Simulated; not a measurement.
# Nb2B3: one candidate of a structure search, part 2 of 2

Where does this trial cell of Nb2B3 go when cell and atoms are let free?

DFT PBE, scalar-relativistic, plane waves, PAW.

## 4. Spin check on a coarse mesh

input.yaml

```yaml
crystal:
  lattice:
    - [3.6852680425, 0.0, 0.0]
    - [0.0, 3.6852680425, 0.0]
    - [0.0, 0.0, 4.642579086]
  atoms:
    - { symbol: Nb, position: [0.5, 0.0, 0.3982532157], spin: 1.0 }
    - { symbol: Nb, position: [0.0, 0.5, 0.3982532157], spin: 1.0 }
    - { symbol: B, position: [0.5, 0.0, 0.8944921805] }
    - { symbol: B, position: [0.0, 0.5, 0.8944921805] }
    - { symbol: B, position: [0.0, 0.0, 0.0215445575] }
basis:
  ecutwfc: 420
kpoints:
  mp_grid: { grid: [6, 6, 4] }
hamiltonian:
  xc: pbe
scf:
  occupations: { method: gaussian, width: 0.1 }
  lower_state_search: "off"
output:
  forces: true
  stress: true
  eigenvalues: true
  populations: true
magnetization:
  spin_polarized: true
```

Started as:

```sh
$ dft run input.yaml --threads 1 --pin off --max-ram 2560MiB --backend cpu --events-out ev --progress --plain --runs-dir out
```

The log of the run, cut to the lines that bear on the results:

```text
[...]
SCF converged after 16 iterations
Magnetization: 0.0000 μB (17.5000 up, 17.5000 down)
Absolute magnetization: 0.0000 μB (∫|ρ↑−ρ↓|, with the PAW one-centre terms)
Spin contamination: 0.0000 ħ² per cell (⟨S²⟩ above its minimum at these occupations)
Per-site moments (μB) at R_I (Å): [(4.524601438534471e-7, 0.950329313850993), (4.524601441599714e-7, 0.950329313850993), (1.5690949236024187e-7, 0.798080796527493), (1.5690949250623253e-7, 0.798080796527493), (-7.776195692884855e-8, 0.798080796527493)]
Free energy (F): -9567.374036 eV
[...]
E sigma→0 (E₀):  -9567.362678 eV
Entropy (-TS):   -0.022715 eV (-4.543 meV/atom)
Fermi energy:    13.556284 eV
[...]
--- Forces (eV/Å), atoms counted from 1 ---
  atom   1  Nb     0.00000000     0.00000000    -0.02641894
  atom   2  Nb     0.00000000     0.00000000    -0.02641894
  atom   3  B      0.00000000     0.00000000     0.02664033
  atom   4  B      0.00000000     0.00000000     0.02664033
  atom   5  B      0.00000000     0.00000000    -0.00044272
[...]
--- Stress (GPa, compression-positive) ---
        0.124558       0.000000      -0.000000
        0.000000       0.124558       0.000000
       -0.000000       0.000000      -0.317689
  P = ⅓ Tr σ = -0.0229 GPa (-0.229 kbar)
--- Band table (eV; the first three rows and the last of 60) ---
  k-point 0 ↑: bands = ["-41.2101", "-40.6358", "-17.9569", "-17.9569", "-17.3484", "-16.8256", "-16.2583", "-16.2583", "1.7330", "8.0859", "9.2660", "9.2660", "9.5945", "9.8932", "10.4149", "10.5128", "12.3953", "12.3953", "14.7019", "16.2020", "16.8001", "16.8001", "17.5072", "17.7794"]
[...]
--- Löwdin populations: 5 sites ---
  site symbol       q [e]    m [muB]
     0     Nb     12.6883     0.0000
     1     Nb     12.6883     0.0000
     2      B      3.1420     0.0000
     3      B      3.1420     0.0000
     4      B      3.2463    -0.0000
  spilling = 0.002662 (of n_electrons = 35.000000)
```

Wall time 15 s (1 thread of AMD EPYC 7R43 (Zen 3), shared host); peak memory 0.43 GiB.

Site by site:

```
atom  Löwdin electrons
 Nb1             12.69
 Nb2             12.69
  B3              3.14
  B4              3.14
  B5              3.25
```

The same cell is solved with trial moments on Nb. The largest site moment that stays is 0.00 μB and the cell's total 0.00 μB. The workflow keeps spin only above 0.25 μB on a site, so the next run goes without spin.

## 5. Full relaxation

The end of the coarse run is made exact in the group found at a tolerance of 0.06 Å and reduced to its primitive cell.

input.yaml

```yaml
crystal:
  lattice:
    - [3.6852680425, 0.0, 0.0]
    - [0.0, 3.6852680425, 0.0]
    - [0.0, 0.0, 4.642579086]
  atoms:
    - { symbol: Nb, position: [0.5, 0.0, 0.3982532157] }
    - { symbol: Nb, position: [0.0, 0.5, 0.3982532157] }
    - { symbol: B, position: [0.5, 0.0, 0.8944921805] }
    - { symbol: B, position: [0.0, 0.5, 0.8944921805] }
    - { symbol: B, position: [0.0, 0.0, 0.0215445575] }
basis:
  ecutwfc: 420
kpoints:
  mp_grid: { grid: [10, 10, 8] }
hamiltonian:
  xc: pbe
scf:
  occupations: { method: gaussian, width: 0.1 }
output:
  forces: true
  stress: true
  eigenvalues: true
  write_density: true
  write_potential: true
  elf: true
  volumetric_format: npy
relax:
  adjacent_minimum: "off"
  f_tol: 0.01
  max_steps: 80
  cell: { stress_tol: 0.05 }
```

Started as:

```sh
$ dft run input.yaml --threads 1 --pin off --max-ram 2560MiB --backend cpu --events-out ev --progress --plain --runs-dir out
```

The log of the run, cut to the lines that bear on the results:

```text
Warning: RAYON_NUM_THREADS=1 ignored (pool sized by the plan → 1); use --threads N
[...]
[... 4 set-up lines as earlier in the session ...]
[...]
Crystal: 5 atoms, lattice volume = 63.052 Å³
Basis set: ecut = 420 eV, 1231 PW (Γ), exchange–correlation on 50×50×64 points (8 copies of the dense FFT grid, shifted against one another)
Bands: 23, of which v1, the nominal top of the filled ones, is band 18 counted from 1 (17 counted from 0)
[... 1 set-up line as earlier in the session ...]
Space group: P4mm (ITA 99), of the structure as read, at distance tolerance 4.0e-5 Å
k-points: 105 of 800 (time reversal used)
[...]
       -0.000000       0.000000       0.021767
  P = ⅓ Tr σ = 0.0006 GPa (0.006 kbar)
--- Band table (eV; the first three rows and the last of 105) ---
[... band rows left out ...]
[...]
--- Relaxed structure (3 steps of the walk, 3 accepted, 1 SCFs on fresh bases) ---
  F+E_penalty+E_count = -9567.36846963 eV   max|allowed force component| = 8.290e-3 eV/Å   (the final SCF, on the basis selected at the relaxed cell)
  cell:  # Å, volume = 62.9966 Å³
    - [3.68560452072605, -2.7863164254252237e-36, -1.4265940098177145e-33]
    - [-2.7863164254252237e-36, 3.68560452072605, 0.0]
    - [-1.7971760636709777e-33, 0.0, 4.63766452550504]
  atoms:
    - { symbol: Nb, position: [0.49999999999999994, 1.4690817944164578e-70, 0.39851289601859485] }
    - { symbol: Nb, position: [-1.9597590210976214e-35, 0.49999999999999994, 0.39851289601859485] }
    - { symbol: B, position: [0.49999999999999994, 3.2978619402715266e-70, 0.8945999586150649] }
    - { symbol: B, position: [-3.0702891330529347e-34, 0.49999999999999994, 0.8945999586150649] }
    - { symbol: B, position: [-3.592891538678966e-34, 1.3069970442008667e-86, 0.020809640632680457] }
```

Wall time 79 s (1 thread of AMD EPYC 7R43 (Zen 3), shared host); peak memory 0.48 GiB.

The steps of the relaxation:

| step | E - E(step 1) (eV/cell) | largest force component (eV/Å) | pressure (GPa) | volume (Å³) |
| --- | --- | --- | --- | --- |
| 1 | 0.0000 | 0.0169 | -0.13 | 63.05 |
| 2 | -0.0001 | 0.0165 | 0.02 | 62.99 |
| 3 | -0.0001 | 0.0083 | 0.00 | 63.00 |
| 4 | -0.0001 | 0.0083 | 0.00 | 63.00 |

Step 1 is the start. Step 4 repeats the geometry before it on a plane-wave basis chosen anew for that cell, so its energy need not be comparable with the rows above.

|  | before | after | change |
| --- | --- | --- | --- |
| a (Å) | 3.685 | 3.686 | 0.0 % |
| b (Å) | 3.685 | 3.686 | 0.0 % |
| c (Å) | 4.643 | 4.638 | -0.1 % |
| volume (Å³/atom) | 12.61 | 12.60 | -0.1 % |
| shortest distance (Å) | 1.935 | 1.934 | -0.1 % |
| space group (0.01 Å) | P4mm | P4mm | same |

The run keeps the 8 symmetry operations of the start, so it could not have lowered the symmetry.

Density in a lattice plane of the grid's cell (edges 3.69 and 4.64 Å, at 0.000 of the third edge), which holds Nb and B.

Ten even steps from '0' (0.10 e/Å³) to '9' (5.12 e/Å³):
```
00110011100011100110
00000001000001000000
00000001100011000000
00000000111110000000
00000000011100000000
00000000000000000000
00000000000000000000
00000000111110000000
00000001344431000000
00000024689864200000
00000136999996310000
00000147999997410000
00000136899986310000
00000024689864200000
00000011345431100000
00000000111110000000
10000000000000000000
01100000000000000011
00110000011100000110
00111001111111001110
```
Columns run along the first of these edges and rows up along the second, over one cell in 20 and 20 even steps from the bottom left corner. Atoms in the plane (fractional): Nb at (0.50, 0.40), B at (0.50, 0.89), B at (1.00, 0.02).

ELF in the same plane.

Ten even steps from '0' (0.00) to '9' (0.88):
```
01478998521258998741
33578886300036888753
44566776421246776654
33345678777778765433
22224578999998754222
11122456888886542211
11111223445443221111
22211112345432111122
43321124678764211233
54321257888887521234
55322368754578632235
55322478631368742235
55422367754577632245
66532247888887422356
77642124688864212467
88764222345432224678
66776533333333356776
22467766666666677642
00267888888888887620
00268999877789998620
```
Columns run along the first of these edges and rows up along the second, over one cell in 20 and 20 even steps from the bottom left corner. Atoms in the plane (fractional): Nb at (0.50, 0.40), B at (0.50, 0.89), B at (1.00, 0.02).

Both are smooth fields of the valence electrons: close to the nuclei they are not physical.

Outside the cores ELF peaks at 0.88 in the shell around B, 0.7 Å from B; 0.83 on the B–B line, 0.9 Å from B; 0.73 beside B, off the lines to its neighbours, 0.9 Å from B.

## 6. What came out

What follows sums up all 2 parts. Changes of volume or cell count from the first structure of part 1.

| quantity | value |
| --- | --- |
| symmetry at the end (tolerance 0.05 Å) | space group P4mm (No. 99) |
| conventional cell | a = 3.686 Å, b = 3.686 Å, c = 4.638 Å, α = 90.00°, β = 90.00°, γ = 90.00° |
| volume | 12.60 Å³/atom |
| energy over the elements | +0.99 eV/atom |
| gap on the mesh | none (metal) |

What this shows: The space group P4mm (No. 99) is kept, and the volume per atom grows by 15.2 % from the first guess. With a positive formation energy it can't be a ground state. No finished test with a distortion of lower symmetry is shown, so the end may be a saddle point. Other magnetic orders were not searched.
